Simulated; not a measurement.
**2 NH3 + 4 C2H6 in a periodic box: molecular dynamics**

Aim: see how the packed molecules move, order and perhaps react. The start is relaxed first. Runs: 240 steps of 0.5 fs under a Langevin thermostat at 250 K; 200 steps of 2 fs under a Langevin thermostat at 250 K. The molecules were packed at random to 0.575 g/cm³.

Program: an electronic-structure code. Level of theory: DFT PBE+D3(BJ), plane waves, PAW, scalar-relativistic, no spin polarisation. These are calculated values, not measurements.

## 1. The starting structure

The cell holds 40 atoms (C8H30N2): a = 7.640 Å, b = 7.640 Å, c = 7.640 Å, α = 90.00°, β = 90.00°, γ = 90.00°.

Its coordinates follow in the input file.

## 2. Preparing the start

Contents of input.yaml:

```yaml
accuracy: low
crystal:
  lattice:
    - [7.640321, 0.0, 0.0]
    - [0.0, 7.640321, 0.0]
    - [0.0, 0.0, 7.640321]
  atoms:
    - { symbol: "N", position: [0.7326604, 0.2171162, 0.7764498] }
    - { symbol: H, position: [0.8450417, 0.2018999, 0.8460908] }
    - { symbol: H, position: [0.7169193, 0.3481, 0.758945] }
    - { symbol: H, position: [0.6336097, 0.1778394, 0.8561823] }
    - { symbol: "N", position: [0.6361656, 0.8886354, 0.5985367] }
    - { symbol: H, position: [0.672153, 0.9775589, 0.5062953] }
    - { symbol: H, position: [0.7261185, 0.8975338, 0.6962109] }
    - { symbol: H, position: [0.6526214, 0.7686751, 0.5433128] }
    - { symbol: C, position: [0.2262118, 0.2632878, 0.5530786] }
    - { symbol: C, position: [0.0678111, 0.2949668, 0.4359675] }
    - { symbol: H, position: [0.2172797, 0.1366571, 0.6189907] }
    - { symbol: H, position: [0.3475527, 0.2644325, 0.4773515] }
    - { symbol: H, position: [0.2369412, 0.3641471, 0.6539341] }
    - { symbol: H, position: [0.0767432, 0.4215975, 0.3700554] }
    - { symbol: H, position: [0.0570816, 0.1941075, 0.3351121] }
    - { symbol: H, position: [-0.0535298, 0.293822, 0.5116947] }
    - { symbol: C, position: [0.8136694, 0.7085793, 0.0069048] }
    - { symbol: C, position: [0.9869321, 0.62966, 0.0665799] }
    - { symbol: H, position: [0.7722314, 0.8141891, 0.0940195] }
    - { symbol: H, position: [0.8242384, 0.762697, -0.1250767] }
    - { symbol: H, position: [0.7098466, 0.6102023, 0.0053809] }
    - { symbol: H, position: [1.0283701, 0.5240502, -0.0205349] }
    - { symbol: H, position: [1.090755, 0.728037, 0.0681037] }
    - { symbol: H, position: [0.9763632, 0.5755423, 0.1985613] }
    - { symbol: C, position: [0.3984011, 0.3846517, 0.1426955] }
    - { symbol: C, position: [0.3684566, 0.3704874, -0.0540582] }
    - { symbol: H, position: [0.3976664, 0.5211598, 0.1854098] }
    - { symbol: H, position: [0.2964548, 0.315724, 0.2156027] }
    - { symbol: H, position: [0.5243604, 0.3280823, 0.1800275] }
    - { symbol: H, position: [0.3691914, 0.2339793, -0.0967725] }
    - { symbol: H, position: [0.2424973, 0.4270568, -0.0913902] }
    - { symbol: H, position: [0.4704029, 0.4394152, -0.1269654] }
    - { symbol: C, position: [0.0645651, 0.6885758, 0.6848724] }
    - { symbol: C, position: [0.1186505, 0.8512859, 0.5828454] }
    - { symbol: H, position: [-0.0775912, 0.6727365, 0.6853619] }
    - { symbol: H, position: [0.1212893, 0.5704126, 0.6276066] }
    - { symbol: H, position: [0.107952, 0.6960896, 0.820963] }
    - { symbol: H, position: [0.2608067, 0.8671251, 0.5823559] }
    - { symbol: H, position: [0.0752636, 0.843772, 0.4467548] }
    - { symbol: H, position: [0.0619263, 0.969449, 0.6401112] }
basis:
  ecutwfc: 420.0
kpoints:
  mp_grid: { grid: [1, 1, 1] }
hamiltonian:
  xc: pbe
  dispersion: d3bj
scf:
  occupations: { method: fermi_dirac, width: 0.02 }
  lower_state_search: "off"
relax:
  f_tol: 0.3
  max_steps: 15
  adjacent_minimum: "off"
output:
  write_density: true
  write_potential: true
  elf: true
  volumetric_format: npy
```

On the command line:

```console
> dft run input.yaml --threads 1 --pin off --max-ram 3072MiB --backend cpu --events-out ev --progress --plain --runs-dir out
```

The program printed, cut to the lines that bear on the results:

```text
Warning: RAYON_NUM_THREADS=1 ignored (pool sized by the plan → 1); use --threads N
[...]
Pseudopotentials: kind: paw
Pseudopotential: N, paw, valence charge 5, recommended cutoff 420 eV (normal), N.paw
Pseudopotential: H, paw, valence charge 1, recommended cutoff 420 eV (normal), H.paw
Pseudopotential: C, paw, valence charge 4, recommended cutoff 420 eV (normal), C.paw
Functional definition: PBE
[...]
Crystal: 40 atoms, lattice volume = 446.000 Å³
Basis set: ecut = 420 eV, 8733 PW (Γ), exchange–correlation on 108×108×108 points (8 copies of the dense FFT grid, shifted against one another)
Bands: 76, of which v1, the nominal top of the filled ones, is band 36 counted from 1 (35 counted from 0)
Symmetry: 1 space group operations
Space group: P1 (ITA 1), of the structure as read, at distance tolerance 7.6e-5 Å
k-points: 1
[...]
SCF iter   1: F=—  HF=-3261.159058 eV  |F-HF|=—  |Δ(HF+E_count)|=         —  Δρ=3.07e-3  dr2=7.75e-2  ethr=1.77e-3  ⟨swp⟩=6.0  Hψ=370  notcnv=0  defer=9
[...]
relax step   1: F+E_penalty+E_count = -3261.15627450 eV  Δ(F+E_penalty+E_count) = +0.000e0 eV  max|allowed force component| = 4.936e-1 eV/Å  Δτ_max = 0.0000 Å  (6 SCF iters, dr2 threshold 1.00e-4 eV, accepted)
[...]
relax step   2: F+E_penalty+E_count = -3261.53339304 eV  Δ(F+E_penalty+E_count) = -3.771e-1 eV  max|allowed force component| = 2.323e-1 eV/Å  Δτ_max = 0.1948 Å  (8 SCF iters, accepted)
NSCF: frozen V_eff on 1 k-points
[...]
```

## 3. The log goes on: start relaxed

Output, continued, cut to the lines that bear on the results:

```text
WARN: The input density's exchange-correlation potential varies sharply where the density is thin. Do not read a vacuum level from v_tot or v_xc, or from such a field of the output density. On a cell that repeats whose density bears no net charge and no dipole along the vacuum's axis use [...]
SCF converged after 8 iterations
Free energy (F): -3261.533393 eV
[...]
E sigma→0 (E₀):  -3261.533393 eV
Fermi energy:    -0.539944 eV
[...]
--- Forces (eV/Å), atoms counted from 1 ---
  atom   1  N      0.03766292    -0.13002594     0.11770271
  atom   2  H     -0.03124520     0.03104438     0.01258237
  atom   3  H      0.01670944     0.02231753     0.02723457
  atom   4  H      0.17783890     0.09379162    -0.10177434
  atom   5  N     -0.10435762    -0.23229295    -0.07198570
  atom   6  H      0.00776168     0.00746343     0.01569385
  atom   7  H     -0.03914728     0.01599700    -0.10944354
  atom   8  H     -0.03060321     0.17042615     0.04907239
[...]
--- Band table (eV) ---
[...]
    - { symbol: H, position: [0.3017528528039579, 0.314977840326022, 0.2155342081797832] }
    - { symbol: H, position: [0.5301446694459655, 0.3297436874579889, 0.18071697463756414] }
    - { symbol: H, position: [0.37043643752073246, 0.23505839098102654, -0.09611553272000029] }
    - { symbol: H, position: [0.24374088306445083, 0.4272420708238149, -0.08711604233954162] }
    - { symbol: H, position: [0.469828445025701, 0.4425506524104257, -0.12794543461999194] }
    - { symbol: C, position: [0.07275035498269948, 0.6831430919827971, 0.6655772993138594] }
    - { symbol: C, position: [0.12084752646937567, 0.8489475768257916, 0.5687080395497441] }
    - { symbol: H, position: [-0.06898810922954363, 0.6609904484108594, 0.6644269725218683] }
    - { symbol: H, position: [0.13532017157876763, 0.5678468172443562, 0.6089484869053328] }
    - { symbol: H, position: [0.11454024962277583, 0.6932426098873865, 0.8015817683921315] }
    - { symbol: H, position: [0.2626784624182253, 0.870574664598017, 0.5729702324424566] }
    - { symbol: H, position: [0.07867145851277008, 0.8440682930329862, 0.4317374784234485] }
    - { symbol: H, position: [0.056106212479356134, 0.9617966642675704, 0.6299479103205268] }
```

It took 7 s on 1 thread of Arm Neoverse V2, shared host; peak memory 0.44 GiB.

Relaxation path:

```csv
step,energy from step 1 (eV/cell),largest force component (eV/Å)
1,0.0000,0.4936
2,-0.3771,0.2323
```

Step 1 is the start.

Largest move: H35, 0.19 Å.

## 4. Run 1

240 steps of 0.5 fs under a Langevin thermostat at 250 K, from the relaxed start.

Contents of input.yaml:

```yaml
accuracy: low
crystal:
  lattice:
    - [7.640321, 0.0, 0.0]
    - [0.0, 7.640321, 0.0]
    - [0.0, 0.0, 7.640321]
  atoms:
    - { symbol: "N", position: [0.74679249, 0.22134223, 0.77747148] }
    - { symbol: H, position: [0.85442264, 0.20932397, 0.85608635] }
    - { symbol: H, position: [0.72533944, 0.35232624, 0.76311183] }
    - { symbol: H, position: [0.64220491, 0.1742004, 0.84716186] }
    - { symbol: "N", position: [0.62502027, 0.88186369, 0.59032052] }
    - { symbol: H, position: [0.65929856, 0.97719945, 0.50313865] }
    - { symbol: H, position: [0.70959104, 0.89852582, 0.69246731] }
    - { symbol: H, position: [0.65579809, 0.76414794, 0.53343458] }
    - { symbol: C, position: [0.22927255, 0.26775031, 0.55025598] }
    - { symbol: C, position: [0.06678264, 0.29280122, 0.43674437] }
    - { symbol: H, position: [0.22496534, 0.14374072, 0.6211233] }
    - { symbol: H, position: [0.3502506, 0.26826271, 0.47336348] }
    - { symbol: H, position: [0.24060097, 0.371197, 0.64817146] }
    - { symbol: H, position: [0.0713748, 0.41939031, 0.36939876] }
    - { symbol: H, position: [0.05612273, 0.19082436, 0.33621708] }
    - { symbol: H, position: [-0.0538114, 0.28922435, 0.51452028] }
    - { symbol: C, position: [0.80488833, 0.71148102, 0.02501631] }
    - { symbol: C, position: [0.97653986, 0.62951191, 0.08502892] }
    - { symbol: H, position: [0.76319235, 0.81725975, 0.11218759] }
    - { symbol: H, position: [0.81828792, 0.76694836, -0.10602396] }
    - { symbol: H, position: [0.70013904, 0.61359175, 0.01899542] }
    - { symbol: H, position: [1.01488778, 0.52157697, -0.00113423] }
    - { symbol: H, position: [1.08409216, 0.72482364, 0.08450231] }
    - { symbol: H, position: [0.96578418, 0.57639431, 0.21733298] }
    - { symbol: C, position: [0.40315906, 0.38563368, 0.14381483] }
    - { symbol: C, position: [0.37077617, 0.37167883, -0.05221515] }
    - { symbol: H, position: [0.40047835, 0.52213344, 0.18810242] }
    - { symbol: H, position: [0.30175285, 0.31497784, 0.21553421] }
    - { symbol: H, position: [0.53014467, 0.32974369, 0.18071697] }
    - { symbol: H, position: [0.37043644, 0.23505839, -0.09611553] }
    - { symbol: H, position: [0.24374088, 0.42724207, -0.08711604] }
    - { symbol: H, position: [0.46982845, 0.44255065, -0.12794543] }
    - { symbol: C, position: [0.07275035, 0.68314309, 0.6655773] }
    - { symbol: C, position: [0.12084753, 0.84894758, 0.56870804] }
    - { symbol: H, position: [-0.06898811, 0.66099045, 0.66442697] }
    - { symbol: H, position: [0.13532017, 0.56784682, 0.60894849] }
    - { symbol: H, position: [0.11454025, 0.69324261, 0.80158177] }
    - { symbol: H, position: [0.26267846, 0.87057466, 0.57297023] }
    - { symbol: H, position: [0.07867146, 0.84406829, 0.43173748] }
    - { symbol: H, position: [0.05610621, 0.96179666, 0.62994791] }
basis:
  ecutwfc: 420.0
kpoints:
  mp_grid: { grid: [1, 1, 1] }
hamiltonian:
  xc: pbe
  dispersion: d3bj
scf:
  occupations: { method: fermi_dirac, width: 0.02 }
  lower_state_search: "off"
md:
  timestep: 0.5
  n_steps: 240
  ensemble: nvt_langevin
  temperature: 250.0
  initial_velocities: maxwell_boltzmann
  seed: 752301
  friction: 0.02
```

On the command line:

```console
> dft run input.yaml --threads 1 --pin off --max-ram 3072MiB --backend cpu --events-out ev --progress --plain --runs-dir out
```

The program printed, cut to the lines that bear on the results:

```text
Warning: md: disabling space-group detection — thermal motion breaks the input geometry's symmetry, so no spatial operation reduces the k-mesh or symmetrises the density; time reversal is kept, so that k and −k are solved as one point where they differ and the mesh holds both, and exact [...]
Warning: RAYON_NUM_THREADS=1 ignored (pool sized by the plan → 1); use --threads N
[...]
[... 5 set-up lines as earlier in the session ...]
[...]
Crystal: 40 atoms, lattice volume = 446.000 Å³
Basis set: ecut = 420 eV, 8733 PW (Γ), exchange–correlation on 108×108×108 points (8 copies of the dense FFT grid, shifted against one another)
Bands: 76, of which v1, the nominal top of the filled ones, is band 36 counted from 1 (35 counted from 0)
[... 1 set-up line as earlier in the session ...]
k-points: 1
[...]
SCF iter   1: F=—  HF=-3261.535747 eV  |F-HF|=—  |Δ(HF+E_count)|=         —  Δρ=3.01e-3  dr2=7.54e-2  ethr=1.77e-3  ⟨swp⟩=6.0  Hψ=369  notcnv=0  defer=20
[...]
md step     0: t =     0.00 fs  T =   243.7 K  F+E_penalty+E_count = -3261.53339304 eV  E_kin = 1.260285 eV  (8 SCF iters)
[...]
md step     3: t =     1.50 fs  T =   183.4 K  F+E_penalty+E_count = -3261.25504622 eV  E_kin = 0.948312 eV  (7 SCF iters)
md step     4: t =     2.00 fs  T =   157.4 K  F+E_penalty+E_count = -3261.12418763 eV  E_kin = 0.814009 eV  (7 SCF iters)
```

## 5. More of the same log: dynamics from the start

Output, continued, cut to the lines that bear on the results:

```text
md step     5: t =     2.50 fs  T =   149.2 K  F+E_penalty+E_count = -3261.02704083 eV  E_kin = 0.771499 eV  (5 SCF iters)
[...]
md step    22: t =    11.00 fs  T =   227.9 K  F+E_penalty+E_count = -3261.21885449 eV  E_kin = 1.178432 eV  (5 SCF iters)
[...]
md step    39: t =    19.50 fs  T =   155.6 K  F+E_penalty+E_count = -3260.83683092 eV  E_kin = 0.804720 eV  (5 SCF iters)
[...]
md step    56: t =    28.00 fs  T =   192.7 K  F+E_penalty+E_count = -3260.86336204 eV  E_kin = 0.996364 eV  (5 SCF iters)
[...]
md step    71: t =    35.50 fs  T =   194.1 K  F+E_penalty+E_count = -3260.81687084 eV  E_kin = 1.003318 eV  (5 SCF iters)
[...]
md step    72: t =    36.00 fs  T =   198.3 K  F+E_penalty+E_count = -3260.82679958 eV  E_kin = 1.025526 eV  (5 SCF iters)
[...]
--- Forces (eV/Å), atoms counted from 1 ---
  atom   1  N     -0.16342429    -0.69391680     0.08720065
  atom   2  H     -0.83310959     0.35603306     0.47310274
  atom   3  H      0.65618656    -0.06115826    -0.24246352
  atom   4  H      0.31271342     0.37325116    -0.22573580
  atom   5  N     -1.22521147     0.06451173     0.32066869
  atom   6  H      0.59030613    -0.16920802    -0.13234091
  atom   7  H      0.32872104     0.25736245    -0.34767502
  atom   8  H      0.29019712    -0.15407034     0.14023574
[...]
--- MD trajectory: 240 steps, t = 0.0 → 120.0 fs ---
  final state: T = 187.9 K   F+E_penalty+E_count = -3260.93875725 eV   E_kin = 0.971452 eV
```

Run time: 6.7 min. Hardware: 1 thread of Arm Neoverse V2, shared host; peak memory 0.44 GiB.

## 6. The trajectory

The trajectory, every 18 steps (energies from step 0); msd is the mean square displacement from the start, the centre of mass held:

```csv
time (fs),T (K),potential energy change (meV/atom),msd H (Å²),msd C (Å²),msd N (Å²)
0.0,244,0.0,0.000,0.000,0.000
9.0,153,18.0,0.018,0.001,0.002
18.0,169,15.7,0.057,0.003,0.005
27.0,187,17.0,0.092,0.010,0.010
36.0,198,17.7,0.137,0.015,0.016
45.0,218,15.9,0.170,0.021,0.023
54.0,176,16.0,0.202,0.032,0.023
63.0,186,15.4,0.271,0.038,0.023
72.0,213,12.7,0.332,0.048,0.022
81.0,233,11.4,0.417,0.058,0.020
90.0,194,17.3,0.515,0.069,0.026
99.0,232,9.8,0.585,0.091,0.037
108.0,199,13.8,0.666,0.114,0.048
117.0,230,10.1,0.778,0.127,0.056
120.0,188,14.9,0.811,0.133,0.062
```

time (fs), T (K) and a bar:
```
      0.0        244 ##############################
      5.0        158 
     10.5        212 ###################
     15.5        169 ####
     21.0        194 #############
     26.0        167 ###
     31.5        199 ###############
     36.5        205 ################
     41.5        161 #
     47.0        188 ###########
     52.0        179 #######
     57.5        191 ###########
     62.5        177 #######
     68.0        212 ###################
     73.0        218 #####################
     78.5        214 ####################
     83.5        234 ##########################
     88.5        207 #################
     94.0        239 ############################
     99.0        232 ##########################
    104.5        229 #########################
    109.5        194 #############
    115.0        237 ###########################
    120.0        188 ##########
```

Pair distribution over the second half of the run:

```csv
r (Å),g H–H,g H–C,g C–C
0.68,0.00,0.00,0.00
0.84,0.00,0.00,0.00
1.00,0.00,8.02,0.00
1.16,0.00,10.59,0.00
1.32,0.00,0.00,0.00
1.48,0.09,0.00,9.36
1.64,1.92,0.00,4.17
1.80,2.94,0.00,0.00
1.96,0.48,0.05,0.00
2.12,0.56,2.82,0.00
2.28,0.82,1.82,0.00
2.44,1.51,0.13,0.00
2.60,1.51,0.69,0.00
2.76,0.85,0.95,0.00
2.92,0.71,0.75,0.12
3.08,1.29,1.06,0.71
3.24,0.80,0.96,0.82
3.40,0.73,1.06,1.23
3.56,1.11,0.70,1.87
3.72,1.13,0.56,1.20
```

First peaks of g(r) (not always the tallest), and, where a minimum follows, the mean number of second-named atoms round a first-named one up to the next minimum:

```csv
pair,peak (Å),height,minimum (Å),neighbours
H–H,1.72,3.1,1.96,2.1
H–C,1.08,17.1,1.32,0.8
C–C,1.56,10.8,1.80,1.0
```

Maxima of the velocity power spectrum (cm⁻¹, relative height; resolution about 560 cm⁻¹): 1390 (68), 2990 (47).

## 7. Positions and forces

Extended XYZ, with forces in eV/Å:

```xyz
40
Lattice="7.640 0.000 0.000 0.000 7.640 0.000 0.000 0.000 7.640" Properties=species:S:1:pos:R:3:forces:R:3 pbc="T T T" time_fs=60.0 T=207 dE=0.5253
N     5.575    1.758    5.815   -1.391   -0.613   -0.677
H     6.542    1.589    5.930    1.228   -0.018    0.383
H     5.288    2.659    6.132    0.194    0.903    0.278
H     5.032    1.093    6.359    0.173   -0.285   -0.026
N     4.756    6.625    4.541    0.345   -0.527    0.471
H     4.184    7.301    4.074   -0.384    0.701   -0.329
H     5.726    6.934    4.432   -0.270   -0.189   -0.128
H     4.609    5.745    4.046    0.270   -0.024   -0.025
C     1.806    2.005    4.208   -1.619    0.104    0.621
C     0.529    2.278    3.367    0.915    0.396    1.171
H     1.531    1.459    5.126    0.154    0.140   -0.087
H     2.461    1.337    3.658    0.440    0.157   -0.196
H     2.288    2.923    4.536    0.350    0.105   -0.174
H     0.805    2.898    2.555    0.188    0.631   -1.116
H     0.203    1.351    2.997   -0.672   -1.359   -0.805
H    -0.343    2.749    3.829    0.209    0.023    0.560
C     6.081    5.333    0.291    0.374    0.943   -1.496
C     7.405    4.721    0.806   -1.092    0.336    1.070
H     5.723    6.295    0.742    0.617   -0.560    0.202
H     6.254    5.633   -0.807   -0.627   -0.674    1.218
H     5.230    4.638    0.392    0.298    0.062   -0.268
H     7.540    3.717    0.375    0.120    0.176    0.056
H     8.268    5.353    0.594    0.141    0.049   -0.253
H     7.364    4.629    1.917    0.052   -0.157   -0.563
C     3.070    3.018    1.099    0.058    0.333   -0.784
C     2.834    2.854   -0.397   -0.558   -1.171    0.351
H     2.430    3.844    1.428    0.369    0.095    0.451
H     2.799    2.120    1.622   -0.405   -0.537    0.348
H     4.126    3.171    1.333    0.099    0.365    0.090
H     3.100    1.857   -0.753    0.588   -0.118   -0.021
H     1.766    2.818   -0.611   -0.352    0.540    0.007
H     3.301    3.593   -1.024    0.240    0.551   -0.300
C     0.605    5.428    4.782    0.693   -1.379    1.901
C     0.961    6.671    4.101    0.513    1.251   -0.492
H    -0.401    5.039    4.676   -0.611    0.313    0.108
H     1.225    4.596    4.453    0.300   -0.137   -0.286
H     0.891    5.546    5.864   -0.630   -0.292   -0.574
H     2.043    6.852    4.292   -0.593    0.130   -0.195
H     0.813    6.598    3.019   -0.053    0.218   -0.124
H     0.389    7.542    4.503    0.329   -0.483   -0.368
40
Lattice="7.640 0.000 0.000 0.000 7.640 0.000 0.000 0.000 7.640" Properties=species:S:1:pos:R:3:forces:R:3 pbc="T T T" time_fs=120.0 T=188 dE=0.5946
N     5.688    1.792    5.833   -0.163   -0.694    0.087
H     6.711    1.768    5.662   -0.833    0.356    0.473
H     5.366    2.525    6.477    0.656   -0.061   -0.242
H     5.424    0.896    6.277    0.313    0.373   -0.226
N     4.820    6.473    4.607   -1.225    0.065    0.321
H     4.368    7.402    4.674    0.590   -0.169   -0.132
H     5.483    6.500    3.846    0.329    0.257   -0.348
H     4.045    5.893    4.260    0.290   -0.154    0.140
C     1.804    1.962    4.241   -0.021    0.457    0.770
C     0.501    2.174    3.470    0.425   -0.321   -1.219
H     1.550    1.877    5.301    0.072   -0.153    0.222
H     2.426    1.102    4.009   -0.159   -0.332   -0.371
H     2.517    2.803    4.222   -0.401    0.169   -0.324
H     0.694    2.166    2.367   -0.096    0.138    0.539
H    -0.271    1.371    3.610    0.542    0.745    0.255
H     0.124    3.180    3.721   -0.330   -0.513   -0.058
C     6.208    5.573    0.396    0.868    0.945    1.181
C     7.392    4.805    1.066    0.370    1.143   -0.164
H     6.397    6.670    0.294   -0.076   -0.490    0.303
H     6.007    5.246   -0.580   -0.207   -0.609   -1.726
H     5.263    5.431    0.958    0.402    0.077    0.007
H     7.326    3.756    0.779    0.066   -0.302    0.212
H     8.490    5.154    0.857   -1.973   -0.269    0.065
H     7.208    4.931    2.143    0.450   -0.460   -0.049
C     3.255    3.157    1.088    0.456    1.018    1.080
C     2.741    2.946   -0.289    0.868   -0.170   -1.451
H     2.848    4.054    1.587   -0.057    0.047   -0.292
H     3.081    2.381    1.814   -0.498   -0.863    0.049
H     4.324    3.279    1.141    0.851    0.179   -0.217
H     3.074    1.990   -0.729   -0.281   -0.144    0.375
H     1.672    2.986   -0.278   -0.890   -0.076   -0.302
H     3.116    3.654   -1.082   -0.331   -0.011    0.946
C     1.127    5.368    4.661   -0.175    1.030    1.379
C     0.954    6.616    3.867   -1.512    1.665    1.059
H     0.228    5.208    5.297    0.330   -0.328   -0.488
H     1.339    4.587    3.991    0.240   -1.569   -0.584
H     1.954    5.512    5.369    0.198   -0.272   -0.013
H     1.826    6.955    3.311   -0.029   -0.318   -0.534
H    -0.001    6.594    3.289    0.863    0.034   -0.169
H     0.781    7.438    4.615    0.078   -0.420   -0.556
```

On run 1: Against a set 250 K the second half averages 215 K with a spread of 17 K (in equilibrium 40 atoms would scatter by about 32 K, over a far longer run); 13 meV/atom has gone into potential energy, and a thermostat that acts over some 50 fs has not made it up in 120 fs. Over the second half H atoms stand 0.7 Å (root mean square) from where they began, and the farthest move is 1.5 Å.

[end of part 1 of 2]
